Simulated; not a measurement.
Below is the output of a Python script on the program through its Python package that makes a single point in a Gaussian basis of CH4AlBF2Si, SMILES FB1C[Si]1(F)[AlH2]. Write a script that gives it. Settings: wB97X, 6-31G* basis, multiplicity 1.

```yaml
atoms:
  - { symbol: F, position_ang: [-1.3154, -1.8637, 1.7470] }
  - { symbol: B, position_ang: [-0.6148, -1.2908, 0.6223] }
  - { symbol: C, position_ang: [0.5135, -1.3968, -0.4557] }
  - { symbol: Si, position_ang: [-0.1941, 0.1557, -0.7938] }
  - { symbol: F, position_ang: [-1.5484, 0.1028, -1.9023] }
  - { symbol: Al, position_ang: [0.2788, 2.1507, 0.3516] }
  - { symbol: H, position_ang: [1.5857, -1.3029, 0.0053] }
  - { symbol: H, position_ang: [0.4150, -2.1805, -1.1987] }
  - { symbol: H, position_ang: [-0.8053, 2.8605, 1.3244] }
  - { symbol: H, position_ang: [1.7682, 2.7137, 0.3029] }
```

Running `python run_energy.py` prints:
```text
converged              True
free_energy_ev         -21683.06522962089
reference_energy_ev    -21683.06522962089
n_frozen               0
n_occupied             [30, 30]
n_virtual              [76, 76]
<S^2> = 0.0  relativity: none
passes: {'evaluations': 19, 'products': 17}
occupied orbitals by irrep: [{'A': 30}, {'A': 30}]
forces (eV/A)
  F     2.2626    1.0247   -3.2949
  B    -1.3162    0.8089    2.1575
  C     2.6999   -4.1012    1.7164
  Si   -4.9779    2.5426   -0.8980
  F     2.3239    0.0683    1.3732
  Al   -0.0259    0.6903    0.3780
  H    -1.7149   -0.3403   -0.9113
  H     0.5025   -0.4375   -0.2099
  H     0.2172   -0.1899   -0.4467
  H     0.0287   -0.0659    0.1356
dipole (D): 2.726 -0.374 -0.350, length 2.774
atom  Mulliken   Lowdin
F       -0.275    0.066
B        0.349   -0.130
C       -0.634   -0.401
Si       0.409    0.204
F       -0.404   -0.202
Al       0.284    0.179
H        0.219    0.227
H        0.233    0.202
H       -0.085   -0.068
H       -0.096   -0.076
```

One script that gives this output:

Script `run_energy.py`:
```python
"""Single point of CH4AlBF2Si in a Gaussian basis."""

import warnings

import dft as az
import numpy as np

warnings.simplefilter("ignore", az.DeckWarning)

geometry_ang = [
    ("F", (-1.3154, -1.8637, 1.747)),
    ("B", (-0.6148, -1.2908, 0.6223)),
    ("C", (0.5135, -1.3968, -0.4557)),
    ("Si", (-0.1941, 0.1557, -0.7938)),
    ("F", (-1.5484, 0.1028, -1.9023)),
    ("Al", (0.2788, 2.1507, 0.3516)),
    ("H", (1.5857, -1.3029, 0.0053)),
    ("H", (0.415, -2.1805, -1.1987)),
    ("H", (-0.8053, 2.8605, 1.3244)),
    ("H", (1.7682, 2.7137, 0.3029)),
]
mol = az.Crystal.molecule()
for symbol, xyz in geometry_ang:
    mol = mol.atom(symbol, xyz)

model = mol.calculation().basis(gaussian="6-31G*").functional(az.LibraryFunctional("wB97X")).forces()
result = model.run(threads=1, backend="cpu")
summary = result.report

for key in ("converged", "free_energy_ev", "reference_energy_ev", "n_frozen", "n_occupied", "n_virtual"):
    print(f"{key:22s} {summary[key]}")

field = summary["mean_field"]
print("<S^2> =", round(abs(field["state"]["spin_squared"]), 4), " relativity:", field["relativity"])
print("passes:", field["passes"])
if "symmetry" in field:
    print("occupied orbitals by irrep:", field["symmetry"]["occupied"])

symbols = [site.symbol for site in mol.cartesian_sites]
print("forces (eV/A)")
for symbol, f in zip(symbols, summary["forces_ev_ang"]):
    print(f"  {symbol:2s} {f[0]:9.4f} {f[1]:9.4f} {f[2]:9.4f}")

charges = summary["charge_distribution"]
dipole = np.array(charges["dipole_moment_e_ang"]) * 4.803205
print("dipole (D): {:.3f} {:.3f} {:.3f}, length {:.3f}".format(*dipole, np.linalg.norm(dipole)))
print("atom  Mulliken   Lowdin")
for symbol, m, l in zip(symbols, charges["mulliken_charges_e"], charges["lowdin_charges_e"]):
    print(f"{symbol:4s} {m:9.3f} {l:8.3f}")
```

Total energies depend on the basis set; only differences at equal settings carry meaning. The geometry is a force-field or estimated start, not a minimum of this method, and the basis set is short of its limit. The Löwdin charges here are taken after orthogonalising the functions within each atom; they differ from plain Löwdin charges, and their signs can be unphysical. Timing: 18 s on 1 thread of Arm Neoverse V1, with other jobs on the host, peak memory 0.37 GiB.

(Lines on the test bed's own set-up are left out of the output.)
